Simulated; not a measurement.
# LuRu2Si2 (ThCr2Si2 type): from the first guess to the electronic structure, part 3 of 3

Task: find the zero-pressure cell of LuRu2Si2 (ThCr2Si2 type) and describe its electrons.

DFT r²SCAN, scalar-relativistic, plane waves, PAW (the target; the first runs use scalar-relativistic PBE). Earlier steps stand in the parts before.

## (7) Bands and density of states at the final cell

input.yaml

```yaml
crystal:
  lattice:
    - [-2.0695117043, 2.0695117043, 4.7034346069]
    - [2.0695117043, -2.0695117043, 4.7034346069]
    - [2.0695117043, 2.0695117043, -4.7034346069]
  atoms:
    - { symbol: Lu, position: [0.0, 0.0, 0.0] }
    - { symbol: Ru, position: [0.75, 0.25, 0.5] }
    - { symbol: Ru, position: [0.25, 0.75, 0.5] }
    - { symbol: Si, position: [0.3692863889, 0.3692863889, 0.0] }
    - { symbol: Si, position: [0.6307136111, 0.6307136111, 0.0] }
basis:
  ecutwfc: 500
  ecutrho_ratio: 4
kpoints:
  mp_grid: { grid: [10, 10, 10] }
  band_path:
    path:
      - [[0.0, 0.0, 0.0], [0.0, 0.0, 0.5], [0.25, 0.25, 0.25], [0.0, 0.5, 0.0], [0.0, 0.0, 0.0], [0.5, 0.5, -0.5], [0.29840002, 0.70159998, -0.29840002]]
      - [[-0.29840002, 0.29840002, 0.29840002], [0.0, 0.0, 0.0]]
      - [[0.0, 0.0, 0.5], [-0.09680004, 0.09680004, 0.5]]
      - [[0.5, 0.5, -0.09680004], [0.5, 0.5, -0.5]]
    npoints: 14
hamiltonian:
  xc: r2scan
scf:
  occupations: { method: gaussian, width: 0.05 }
  n_extra_bands: 21
output:
  forces: true
  stress: true
  eigenvalues: true
  populations: true
  hubbard: { sites: [{ species: Lu, l: f }] }
  dos: { projected: true, de: 0.02, nscf_kmesh: { grid: [15, 15, 15] } }
  bader: true
  write_density: true
  write_potential: true
  elf: true
  volumetric_format: npy
```

Run with:

```sh
> dft run input.yaml --threads 4 --pin off --max-ram 8192MiB --backend cpu --events-out ev --progress --plain --runs-dir out
```

Standard output:

```text
Warning: RAYON_NUM_THREADS=4 ignored (pool sized by the plan → 4); use --threads N
Lu: projections on atomic orbitals take those of the free atom [Kr 4d10] 4f14 5s2 5p6 5d1 6s2, of charge +0.00 (hamiltonian.pseudopotentials.projection_atoms); the dataset's partial waves leave at most 5.1e-5 of an orbital's norm unspanned inside its sphere
scf.n_extra_bands = 21 over 33 filled bands (N_el = 65.0): the run solves 54 bands
Engine: dft, aarch64-unknown-linux-gnu
Pseudopotentials: kind: paw
Pseudopotential: Lu, paw, valence charge 25, recommended cutoff 500 eV (meta_gga), Lu.paw
Pseudopotential: Ru, paw, valence charge 16, recommended cutoff 500 eV (meta_gga), Ru.paw
Pseudopotential: Si, paw, valence charge 4, recommended cutoff 500 eV (meta_gga), Si.paw
Functional definition: r2SCAN
  parameter k0 = 0.174
  parameter k1 = 0.065
  parameter a1 = 4.9479
  exchange = r2scan_x(k0 = k0, k1 = k1, a1 = a1)
  correlation = r2scan_c
Crystal: 5 atoms, lattice volume = 80.577 Å³
Basis set: ecut = 500 eV, 2025 PW (Γ), exchange–correlation on 180×180×180 points (64 copies of the dense FFT grid, shifted against one another)
Bands: 54, of which v1, the nominal top of the filled ones, is band 33 counted from 1 (32 counted from 0)
Symmetry: 16 space group operations
Space group: I4/mmm (ITA 139), of the structure as read, at distance tolerance 4.3e-5 Å
k-points: 102 of 1000
Non-local potential: Lu, projectors of the file, l = 0: 3, l = 1: 2, l = 2: 2, l = 3: 3
Non-local potential: Ru, projectors of the file, l = 0: 3, l = 1: 2, l = 2: 2, l = 3: 1
Non-local potential: Si, projectors of the file, l = 0: 2, l = 1: 2, l = 2: 2
PAW form: soft (Blöchl's): semilocal exchange-correlation on the pseudo side does not see the compensation charge
PAW frozen core: Lu, regenerated for the run's functional (the file was generated under x = pbe(κ = 0.804, μ = 0.2195149727645171), c = pbe(β = 0.06672455060314922))
PAW frozen core: Ru, regenerated for the run's functional (the file was generated under x = pbe(κ = 0.804, μ = 0.2195149727645171), c = pbe(β = 0.06672455060314922))
PAW frozen core: Si, regenerated for the run's functional (the file was generated under x = pbe(κ = 0.804, μ = 0.2195149727645171), c = pbe(β = 0.06672455060314922))
PAW one-centre angular grid: Lu, 974 points (default); XC on 160 Gauss nodes
PAW one-centre angular grid: Ru, 590 points (default); XC on 160 Gauss nodes
PAW one-centre angular grid: Si, 302 points (default); XC on 160 Gauss nodes
Initial density: superposition of atomic densities (neutral atoms: chi_scale 0, normalization atom), corrected by the library's trained network
Initial wavefunctions: pseudopotential atomic-orbital guess
Functional: x = r2scan, c = r2scan; τ floored in thin density (d = 2e-4 eV/Å³)
SCF iter   1: F=—  HF=-27807.888987 eV  |F-HF|=—  |Δ(HF+E_count)|=         —  Δρ=9.31e-3  dr2=7.86e-2  dr2_τ=6.23e-2  ethr=1.77e-3  ⟨swp⟩=7.0  Hψ=28534  notcnv=0  defer=582
preconditioner: auto → Kerker (q_TF=auto, 2.632 Å⁻¹)  [metal: Δε(μ)=0.019 eV  Ē_g=15.655 eV  σ=0.050 eV  W_gap=0.21  n_scr=30 (ndim 8)  ℏωp=28.4 eV  f_vac=0.000  D(μ)=2.13/eV (n_scr^D=14)]
SCF iter   2: F=—  HF=-27807.908221 eV  |F-HF|=—  |Δ(HF+E_count)|=   1.92e-2  Δρ=6.16e-3  dr2=3.72e-2  dr2_τ=3.32e-3  ethr=1.21e-4  ⟨swp⟩=3.0  Hψ=13747  notcnv=0  defer=1522
SCF iter   3: F=—  HF=-27807.898967 eV  |F-HF|=—  |Δ(HF+E_count)|=   9.25e-3  Δρ=4.12e-3  dr2=1.79e-2  dr2_τ=4.68e-4  ethr=5.72e-5  ⟨swp⟩=2.9  Hψ=7556  notcnv=0  defer=1522
SCF iter   4: F=—  HF=-27807.897725 eV  |F-HF|=—  |Δ(HF+E_count)|=   1.24e-3  Δρ=1.21e-3  dr2=3.72e-3  dr2_τ=2.14e-4  ethr=2.75e-5  ⟨swp⟩=2.5  Hψ=9568  notcnv=0  defer=1513
SCF iter   5: F=—  HF=-27807.897507 eV  |F-HF|=—  |Δ(HF+E_count)|=   2.18e-4  Δρ=5.33e-4  dr2=2.64e-4  dr2_τ=1.33e-5  ethr=5.73e-6  ⟨swp⟩=2.1  Hψ=4985  notcnv=0  defer=1513
SCF iter   6: F=—  HF=-27807.897594 eV  |F-HF|=—  |Δ(HF+E_count)|=   8.70e-5  Δρ=2.13e-4  dr2=8.80e-5  dr2_τ=2.50e-6  ethr=4.06e-7  ⟨swp⟩=2.5  Hψ=7232  notcnv=0  defer=1513
SCF iter   7: F=—  HF=-27807.897795 eV  |F-HF|=—  |Δ(HF+E_count)|=   2.01e-4  Δρ=5.64e-5  dr2=3.97e-6  dr2_τ=2.94e-7  ethr=1.35e-7  ⟨swp⟩=2.0  Hψ=6743  notcnv=0  defer=1513
SCF iter   8: F=—  HF=-27807.897797 eV  |F-HF|=—  |Δ(HF+E_count)|=   1.91e-6  Δρ=2.84e-5  dr2=1.36e-6  dr2_τ=6.27e-8  ethr=6.10e-9  ⟨swp⟩=2.0  Hψ=7143  notcnv=0  defer=1513
SCF iter   9: F=-27807.897797 eV  HF=-27807.897797 eV  |F-HF|=1.40e-8  |Δ(HF+E_count)|=   3.01e-7  Δρ=6.88e-6  dr2=5.13e-8  dr2_τ=5.73e-9  ethr=1.54e-10  ⟨swp⟩=16.1  Hψ=55415  notcnv=0
SCF 1 converged in 9 iterations: F = -27807.897797 eV  dr2 = 5.13e-8
NSCF: frozen V_eff on 130 k-points
NSCF: frozen V_eff on 288 k-points
SCF converged after 9 iterations
Free energy (F): -27807.897797 eV
Harris-Foulkes:  -27807.897797 eV  (|F-HF|=1.40e-8)
Internal energy: -27807.895179 eV  (E = F + TS)
E sigma→0 (E₀):  -27807.896488 eV
Entropy (-TS):   -0.002619 eV (-0.524 meV/atom)
Fermi energy:    16.204589 eV
--- Per-component energies (eV) ---
  E_band       = -216.068369
  E_kinetic    = 1540.958444
  E_local      = -10384.154857  (includes V_loc(G=0)·N_el)
  E_nonlocal   = 1306.015780
  E_hartree    = 4148.237123
  E_xc         = -691.341926
  E_vxc        = -934.111356  (∫ρ·V_xc dr)
  E_paw        = -15381.162277  (= ΣΔE_a)
  E_vpaw       = -99.738414  (= ΣTr[D̂ρ^β])
  E_aug_tail   = 0.000229  (compensation charges beyond the density's cutoff)
  E_vtau       = 58.488418  (kinetic-family band-sum trace: ∫τ·v_τ [+ j·A + Jᵃ·Aᵃ] dr)
  E_ewald      = -8346.350440
  E_core_change = -0.097254  (= ΣΔE_core)
  E_smearing   = -0.002619  (= −TS)
  E_closure    = -0.000000  (closes the sum)
  Σ components = -27807.897797   (vs F -27807.897797, Δ=0.00e0)
--- Forces (eV/Å), atoms counted from 1 ---
  atom   1  Lu     0.00000000     0.00000000     0.00000000
  atom   2  Ru     0.00000000     0.00000000     0.00000000
  atom   3  Ru     0.00000000     0.00000000     0.00000000
  atom   4  Si     0.00000000     0.00000000    -0.00416391
  atom   5  Si    -0.00000000    -0.00000000     0.00416391
  max |Σ_I F_I| component: 1.73e-18 eV/Å
--- Stress (GPa, compression-positive) ---
       -0.018838      -0.000000       0.000000
       -0.000000      -0.018838      -0.000000
        0.000000       0.000000       0.017458
  P = ⅓ Tr σ = -0.0067 GPa (-0.067 kbar)
--- Band table (eV; the first three rows and the last of 102) ---
  k-point 0: bands = ["-58.0031", "-57.9563", "-41.6194", "-27.4470", "-27.4470", "-27.2080", "-27.1967", "-27.1967", "-27.1450", "-11.6763", "-11.6763", "-11.5499", "5.0255", "8.4294", "10.1801", "11.1506", "11.1506", "11.2287", "11.2469", "11.2469", "11.2515", "11.3019", "11.9429", "11.9429", "12.2011", "14.0201", "14.4114", "14.4114", "15.4144", "15.5794", "15.8903", "15.8903", "15.9605", "16.4674", "17.8675", "19.6861", "19.6861", "19.8796", "20.8483", "21.2085", "23.0472", "23.1962", "23.1962", "24.5911", "25.6499", "25.6499", "26.8910", "27.7016", "27.7848", "28.6585", "28.6585", "30.0733", "31.4446", "31.4446"]
  k-point 1: bands = ["-58.0009", "-57.9585", "-41.6193", "-27.4508", "-27.4210", "-27.2247", "-27.2048", "-27.1941", "-27.1479", "-11.6806", "-11.6795", "-11.5495", "5.2066", "8.5178", "10.3465", "11.1204", "11.1684", "11.2296", "11.2472", "11.2484", "11.2510", "11.3016", "11.6410", "12.0283", "12.4130", "13.5140", "14.0622", "14.9669", "15.1722", "15.5870", "15.7259", "15.7277", "15.8026", "16.3841", "18.0538", "18.5226", "20.0656", "20.3496", "21.3665", "22.1453", "22.4346", "22.7360", "24.1498", "24.6584", "25.2178", "25.5506", "26.6572", "27.5789", "27.5870", "28.9078", "29.5181", "30.0055", "30.3472", "31.9764"]
  k-point 2: bands = ["-57.9949", "-57.9643", "-41.6190", "-27.4606", "-27.3523", "-27.2977", "-27.1963", "-27.1875", "-27.1554", "-11.6913", "-11.6878", "-11.5486", "5.6912", "8.7445", "10.5175", "11.1085", "11.1956", "11.2323", "11.2364", "11.2466", "11.2604", "11.3009", "11.4343", "12.2785", "12.7521", "13.0105", "13.0628", "14.9813", "15.2435", "15.3635", "15.4110", "15.4659", "15.5838", "16.2072", "17.9202", "18.3050", "20.4379", "20.8880", "21.8053", "21.8525", "22.7174", "22.7812", "24.2914", "24.5149", "25.0548", "25.6306", "27.5679", "28.0388", "28.0996", "28.3144", "29.5626", "29.9840", "30.4574", "31.6902"]
  k-point 101: bands = ["-58.0031", "-57.9563", "-41.6197", "-27.4472", "-27.4472", "-27.2072", "-27.1966", "-27.1966", "-27.1443", "-11.6744", "-11.6744", "-11.5614", "6.3019", "6.7919", "10.1355", "11.1869", "11.1869", "11.2126", "11.2327", "11.2504", "11.2708", "11.2708", "11.9764", "11.9764", "12.3450", "13.4552", "13.7192", "13.7454", "13.7454", "16.0333", "16.5316", "16.5316", "17.5274", "17.8670", "19.1656", "19.2259", "20.1640", "20.8699", "20.8699", "21.8239", "22.6019", "22.6019", "23.1175", "23.1175", "23.4609", "24.1046", "25.4998", "26.2874", "29.7081", "30.0646", "30.5738", "31.5616", "31.5616", "31.8429"]
--- Löwdin populations: 5 sites ---
  site symbol       q [e]
     0     Lu     24.4677
     1     Ru     16.0397
     2     Ru     16.0397
     3     Si      4.0414
     4     Si      4.0414
  spilling = 0.005694 (of n_electrons = 65.000000)
--- Bader charges: 5 sites ---
  site symbol  charge [e]  shift [e]
     0     Lu      1.7745     0.0000
     1     Ru     -1.1988     0.0207
     2     Ru     -1.1988     0.0207
     3     Si      0.3116     0.0207
     4     Si      0.3116     0.0207
  estimated error of the sums over rays = 9.6e-4 e
--- Occupation matrices: 1 shell (Löwdin-built; ε = 2.00e-2, provisional) ---
  Lu0 f_4F: site group D4h (4/mmm)
  Lu0 f_4F -      Tr n = 6.9961  λ = 0.999 0.999 0.999 1.000 1.000 1.000 1.000  [7× z3 0.14 Eu(0.57)]
  Tr n, λ and their labels are of the run-group-symmetrised matrices; stabiliser: 32 of 32 elements of G0×{1,Θ} (closed), max defect 4.0e-15 at τ = 4.2e-3
```

Run time: 63 s. Hardware: 4 threads of Arm Neoverse V1, shared host; peak memory 1.4 GiB.

This gives: volume 16.115 Å³/atom, pressure -0.01 GPa, no gap.

From the band file, the three levels under and over the Fermi level at the path's corners (eV, zero at the Fermi level):

```csv
point,filled,empty
Γ,-0.31 -0.31 -0.24,0.26 1.66 3.48
X,-0.76 -0.61 -0.34,1.97 2.27 3.86
P,-0.76 -0.72 -0.66,2.16 2.16 3.65
N,-1.90 -0.81 -0.15,1.13 3.26 3.45
M,-2.46 -2.46 -0.17,0.33 0.33 1.32
S,-1.62 -1.60 -1.50,1.30 1.33 2.40
S0,-1.62 -1.60 -1.50,1.30 1.33 2.40
R,-1.38 -0.77 -0.50,0.66 1.97 2.37
G,-1.38 -0.77 -0.50,0.66 1.97 2.37
```

Bands that cross the Fermi level on the path (counted from 0), with the number of crossings: 30: 3, 31: 3, 32: 3, 33: 3.

Counts of states by energy window, in eV from the Fermi level:

```
from  to  total  Ru 4d  Lu 4f  Lu 5d  Si 3p
  -7  -6   0.04   0.01   0.00   0.00   0.00
  -6  -5   2.77   0.80   0.55   0.11   0.94
  -5  -4  16.21   1.46  13.35   0.16   1.01
  -4  -3   5.25   3.16   0.05   0.36   1.35
  -3  -2   3.95   2.68   0.02   0.22   0.75
  -2  -1   5.25   3.97   0.01   0.37   0.63
  -1   0   3.43   2.41   0.00   0.38   0.40
   0   1   1.61   0.65   0.00   0.44   0.26
   1   2   1.92   0.87   0.00   0.52   0.31
   2   3   2.70   1.22   0.00   0.77   0.46
   3   4   2.05   0.30   0.00   1.17   0.21
   4   5   3.14   0.27   0.00   1.77   0.31
   5   6   3.27   0.36   0.00   1.26   0.61
```

The projection uses the shells of the potentials' files: it has no valence p orbitals on Lu, Ru, so such weight is missing from the shares.

How the shells are filled (orbitals counted by the eigenvalues of the occupation matrices):

| shell | channel | electrons | over 0.8 | 0.2 to 0.8 | under 0.2 |
| --- | --- | --- | --- | --- | --- |
| Lu 4f (atom 1) | each spin | 7.00 | 7 | 0 | 0 |

The maps below are laid out on this run's own conventional cell (a, b, c = 4.139, 4.139, 9.407 Å).

Density in a lattice plane of the grid's cell (edges 4.14 and 9.41 Å, at 0.000 of the third edge), which holds Lu and Ru and Si.

Ten even steps from ' ' (0.07 e/Å³) to '@' (47.34 e/Å³):
```
--..              ..
                    
                    
          ..        
        ..::..      
          ..        
                    
                    
                    
                    
                    
                    
                    
          ..        
        ..::..      
          ..        
                    
                    
--..              ..
@@--              --
```
Columns run along the first of these edges and rows up along the second, over one cell in 10 and 20 even steps from the bottom left corner. Atoms in the plane (fractional): Lu at (0.00, 0.00), Ru at (0.50, 0.75), Ru at (0.50, 0.25), Si at (0.00, 0.37), Si at (0.00, 0.63).

ELF in the same plane.

Values, 12 rows by 6 columns:
```
0.67 0.26 0.23 0.32 0.23 0.25
0.12 0.23 0.29 0.51 0.29 0.23
0.46 0.38 0.63 0.14 0.63 0.38
0.19 0.62 0.36 0.51 0.36 0.62
0.31 0.55 0.48 0.32 0.48 0.55
0.87 0.66 0.23 0.13 0.23 0.66
0.31 0.55 0.48 0.32 0.48 0.55
0.19 0.62 0.36 0.51 0.36 0.62
0.46 0.38 0.63 0.14 0.63 0.38
0.12 0.23 0.29 0.51 0.29 0.23
0.67 0.25 0.23 0.32 0.23 0.26
0.78 0.78 0.05 0.13 0.05 0.78
```
Columns run along the first of these edges and rows up along the second, over one cell in 6 and 12 even steps from the bottom left corner. Atoms in the plane (fractional): Lu at (0.00, 0.00), Ru at (0.50, 0.75), Ru at (0.50, 0.25), Si at (0.00, 0.37), Si at (0.00, 0.63).

Both are smooth fields of the valence electrons: close to the nuclei they are not physical.

Outside the cores ELF peaks at 0.87 on the Si–Si line, 1.2 Å from Si; 0.70 beside Si, off the lines to its neighbours, 0.9 Å from Si.

## (8) Summary of results

The summary covers parts 1 to 3. Changes of volume or cell count from the first structure of part 1.

| quantity | value |
| --- | --- |
| space group | I4/mmm (No. 139) |
| conventional cell | a = 4.139 Å, b = 4.139 Å, c = 9.407 Å, α = 90.00°, β = 90.00°, γ = 90.00° |
| volume | 16.115 Å³/atom |
| pressure | -0.01 GPa |
| gap | none (metal) |
| states at the Fermi level | about 2 per eV per cell |
| Bader charges | Lu +1.77; Ru -1.20; Si +0.31 e |
| highest ELF outside the cores | 0.87, about 1.2 Å from Si |

**Reading.** From the first run shown, the volume went from 16.22 to 16.12 Å³/atom (-0.6 %) in 4 runs, where the pressure is zero within 0.01 GPa. r²SCAN puts the volume about 2 % below the PBE estimate, which also had a coarser mesh. It comes out metallic; the largest share of the states at the Fermi level is Ru 4d (50 % of the projected weight, then Lu 5d with 27 %). The Bader partition leaves Lu most positive, at +1.77 e. Spin–orbit coupling is left out, though the cell holds Lu; it splits the 4f levels.
